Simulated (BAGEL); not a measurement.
# RI-MP2/cc-pVDZ (density fitting with qzvpp-jkfit) run of AlSiH3ClF (SMILES [F][Al]([SiH3])[Cl])

What is the energy change on altering one bond length of AlSiH3ClF at RI-MP2/cc-pVDZ (density fitting with qzvpp-jkfit)? 

The calculation is run with BAGEL 1.2.2.

4 further runs of the same task are left out: 3 that didn't finish, 1 set aside as unsound or not needed.

**1. The system as given**

AlSiH3ClF: 7 atoms, total charge 0, spin state singlet. SMILES: `[F][Al]([SiH3])[Cl]`. The coordinates come from a PBE0-D4/def2-TZVP relaxation.

Bond lengths: F1–Al2 1.645 Å, Al2–Si3 2.432 Å, Al2–Cl4 2.088 Å, Si3–H5 1.488 Å, Si3–H6 1.488 Å, Si3–H7 1.486 Å. Angles: F1–Al2–Si3 119.9°, F1–Al2–Cl4 116.6°, Si3–Al2–Cl4 123.5°, Al2–Si3–H5 109.7°, Al2–Si3–H6 109.8°, Al2–Si3–H7 110.9°, H5–Si3–H6 108.4°, H5–Si3–H7 109.0°, H6–Si3–H7 109.0°.

**2. The energy at RI-MP2/cc-pVDZ (density fitting with qzvpp-jkfit)**

calc.json reads:

```json
{ "bagel": [

{
  "title": "molecule",
  "basis": "cc-pvdz.json",
  "df_basis": "qzvpp-jkfit",
  "angstrom": "true",
  "geometry": [
    { "atom": "F", "xyz": [      -0.456800,      -2.434100,       0.809200 ] },
    { "atom": "Al", "xyz": [      -0.779600,      -1.077000,      -0.062600 ] },
    { "atom": "Si", "xyz": [       0.707200,       0.841800,       0.088400 ] },
    { "atom": "Cl", "xyz": [      -2.489200,      -1.118300,      -1.261400 ] },
    { "atom": "H", "xyz": [       2.075200,       0.453200,      -0.349700 ] },
    { "atom": "H", "xyz": [       0.781900,       1.311300,       1.498400 ] },
    { "atom": "H", "xyz": [       0.222600,       1.955200,      -0.768100 ] }
  ]
},

{ "title": "hf" },

{ "title": "mp2", "ncore": 16 }

]}
```

The basis set cc-pVDZ is read from a file made from the Basis Set Exchange's data (not shown).

The run is started by

```sh
BAGEL_NUM_THREADS=1 BAGEL calc.json > calc.out
```

The log of the run:

```text
* using 1 threads per process

  ===============================================================
  ===============================================================

  *** Geometry ***

  { "atom" : "F", "xyz" : [     -0.863227,     -4.599782,      1.529166 ] },
  { "atom" : "Al", "xyz" : [     -1.473230,     -2.035235,     -0.118297 ] },
  { "atom" : "Si", "xyz" : [      1.336414,      1.590771,      0.167052 ] },
  { "atom" : "Cl", "xyz" : [     -4.703906,     -2.113281,     -2.383701 ] },
  { "atom" : "H", "xyz" : [      3.921560,      0.856424,     -0.660837 ] },
  { "atom" : "H", "xyz" : [      1.477577,      2.477998,      2.831566 ] },
  { "atom" : "H", "xyz" : [      0.420653,      3.694793,     -1.451499 ] },

  Number of auxiliary basis functions:      515

  Since a DF basis is specified, we compute 2- and 3-index integrals:
    o Being stored without compression. Storage requirement is 0.028 GB

  Number of basis functions:       83
  Number of electrons      :       56

    * METHOD: MOLECULE                             0.23

  *** RHF ***

  === Nuclear Repulsion ===
   240.1914480576

      * DIIS with orbital gradients will be used.

  === RHF iteration (cc-pvdz.json) ===
      0      -1091.50521825          0.01264812           0.08
      1      -1091.62395585          0.00853635           0.07
      2      -1091.68497155          0.00121048           0.07
      3      -1091.68653297          0.00026551           0.07
      4      -1091.68663118          0.00005660           0.07
      5      -1091.68663548          0.00001299           0.07
      6      -1091.68663570          0.00000327           0.16
      7      -1091.68663571          0.00000079           0.15
      8      -1091.68663571          0.00000030           0.08
      9      -1091.68663571          0.00000011           0.08
     10      -1091.68663571          0.00000003           0.08
     11      -1091.68663571          0.00000001           0.08
     12      -1091.68663571          0.00000000           0.08
    * SCF iteration converged.

    * Permanent dipole moment:
           (   -0.366020,    -0.628135,     0.035549) a.u.

    * METHOD: HF                                   1.32

  *** RHF ***

  === Nuclear Repulsion ===
   240.1914480576

      * DIIS with orbital gradients will be used.

  === RHF iteration (cc-pvdz.json) ===
      0      -1091.68663571          0.00000000           0.08
    * SCF iteration converged.

    * Permanent dipole moment:
           (   -0.366020,    -0.628135,     0.035549) a.u.

  === DF-MP2 calculation ===

    * freezing 16 orbitals
    * 3-index integral transformation done
    * assembly done

      MP2 correlation energy:   -0.4797421665      0.03

      MP2 total energy:       -1092.1663778795

    * METHOD: MP2                                  0.20

  ===============================================================
```

It took 2 s on 1 thread of Arm Neoverse V2, shared host; peak memory 0.13 GiB.

**3. The distorted shape, same level**

input.json reads:

```json
{ "bagel" : [

{
  "title" : "molecule",
  "basis" : "cc-pvdz.json",
  "df_basis" : "qzvpp-jkfit",
  "angstrom" : "true",
  "geometry" : [
    { "atom" : "F", "xyz" : [      -0.662013,      -2.375806,       0.874919 ] },
    { "atom" : "Al", "xyz" : [      -0.984813,      -1.018706,       0.003119 ] },
    { "atom" : "Si", "xyz" : [       0.501987,       0.900094,       0.154119 ] },
    { "atom" : "Cl", "xyz" : [      -2.694413,      -1.060006,      -1.195681 ] },
    { "atom" : "H", "xyz" : [       2.075200,       0.453200,      -0.349700 ] },
    { "atom" : "H", "xyz" : [       0.576687,       1.369594,       1.564119 ] },
    { "atom" : "H", "xyz" : [       0.017387,       2.013494,      -0.702381 ] }
  ]
},

{ "title" : "hf" },

{ "title" : "mp2", "ncore" : 16 }

]}
```

The basis set cc-pVDZ is read from a file made from the Basis Set Exchange's data (not shown).

The run is started by

```sh
BAGEL_NUM_THREADS=1 BAGEL input.json > input.out
```

The log of the run:

```text
* using 1 threads per process

  ===============================================================
  ===============================================================

  *** Geometry ***

  { "atom" : "F", "xyz" : [     -1.251023,     -4.489623,      1.653357 ] },
  { "atom" : "Al", "xyz" : [     -1.861027,     -1.925075,      0.005894 ] },
  { "atom" : "Si", "xyz" : [      0.948618,      1.700931,      0.291243 ] },
  { "atom" : "Cl", "xyz" : [     -5.091703,     -2.003121,     -2.259510 ] },
  { "atom" : "H", "xyz" : [      3.921560,      0.856424,     -0.660837 ] },
  { "atom" : "H", "xyz" : [      1.089780,      2.588158,      2.955757 ] },
  { "atom" : "H", "xyz" : [      0.032857,      3.804952,     -1.327308 ] },

  Number of auxiliary basis functions:      515

  Since a DF basis is specified, we compute 2- and 3-index integrals:
    o Being stored without compression. Storage requirement is 0.028 GB

  Number of basis functions:       83
  Number of electrons      :       56

    * METHOD: MOLECULE                             0.24

  *** RHF ***

  === Nuclear Repulsion ===
   239.3199112359

      * DIIS with orbital gradients will be used.

  === RHF iteration (cc-pvdz.json) ===
      0      -1091.49209334          0.01260098           0.08
      1      -1091.61098187          0.00853542           0.08
      2      -1091.67216918          0.00119159           0.08
      3      -1091.67374547          0.00026115           0.08
      4      -1091.67384359          0.00005442           0.08
      5      -1091.67384770          0.00001301           0.08
      6      -1091.67384793          0.00000341           0.17
      7      -1091.67384795          0.00000080           0.13
      8      -1091.67384795          0.00000031           0.10
      9      -1091.67384795          0.00000012           0.10
     10      -1091.67384795          0.00000003           0.11
     11      -1091.67384795          0.00000001           0.10
     12      -1091.67384795          0.00000000           0.11
    * SCF iteration converged.

    * Permanent dipole moment:
           (   -0.220584,    -0.646641,     0.000091) a.u.

    * METHOD: HF                                   1.49

  *** RHF ***

  === Nuclear Repulsion ===
   239.3199112359

      * DIIS with orbital gradients will be used.

  === RHF iteration (cc-pvdz.json) ===
      0      -1091.67384795          0.00000000           0.09
    * SCF iteration converged.

    * Permanent dipole moment:
           (   -0.220584,    -0.646641,     0.000090) a.u.

  === DF-MP2 calculation ===

    * freezing 16 orbitals
    * 3-index integral transformation done
    * assembly done

      MP2 correlation energy:   -0.4802827385      0.04

      MP2 total energy:       -1092.1541306889

    * METHOD: MP2                                  0.24

  ===============================================================
```

Wall time 2.2 s (1 thread of Arm Neoverse V2, shared host); peak memory 0.12 GiB.

**4. Results**

Level: RI-MP2/cc-pVDZ (density fitting with qzvpp-jkfit), 16 core orbitals frozen.

| quantity | value |
| --- | --- |
| first shape: total energy | -1092.16638 Eh |
| first shape: correlation energy (16 core orbitals frozen) | -479.7 mEh |
| distorted shape: total energy | -1092.15413 Eh |
| distorted shape: correlation energy (16 core orbitals frozen) | -480.3 mEh |
| energy change with the Si3–H5 bond stretched from 1.488 to 1.711 Å | 0.333 eV |

What this shows: With the Si3–H5 bond stretched from 1.488 to 1.711 Å the energy rises by 0.33 eV (32.2 kJ/mol). The first shape isn't relaxed at this level, so the change isn't measured from a minimum.
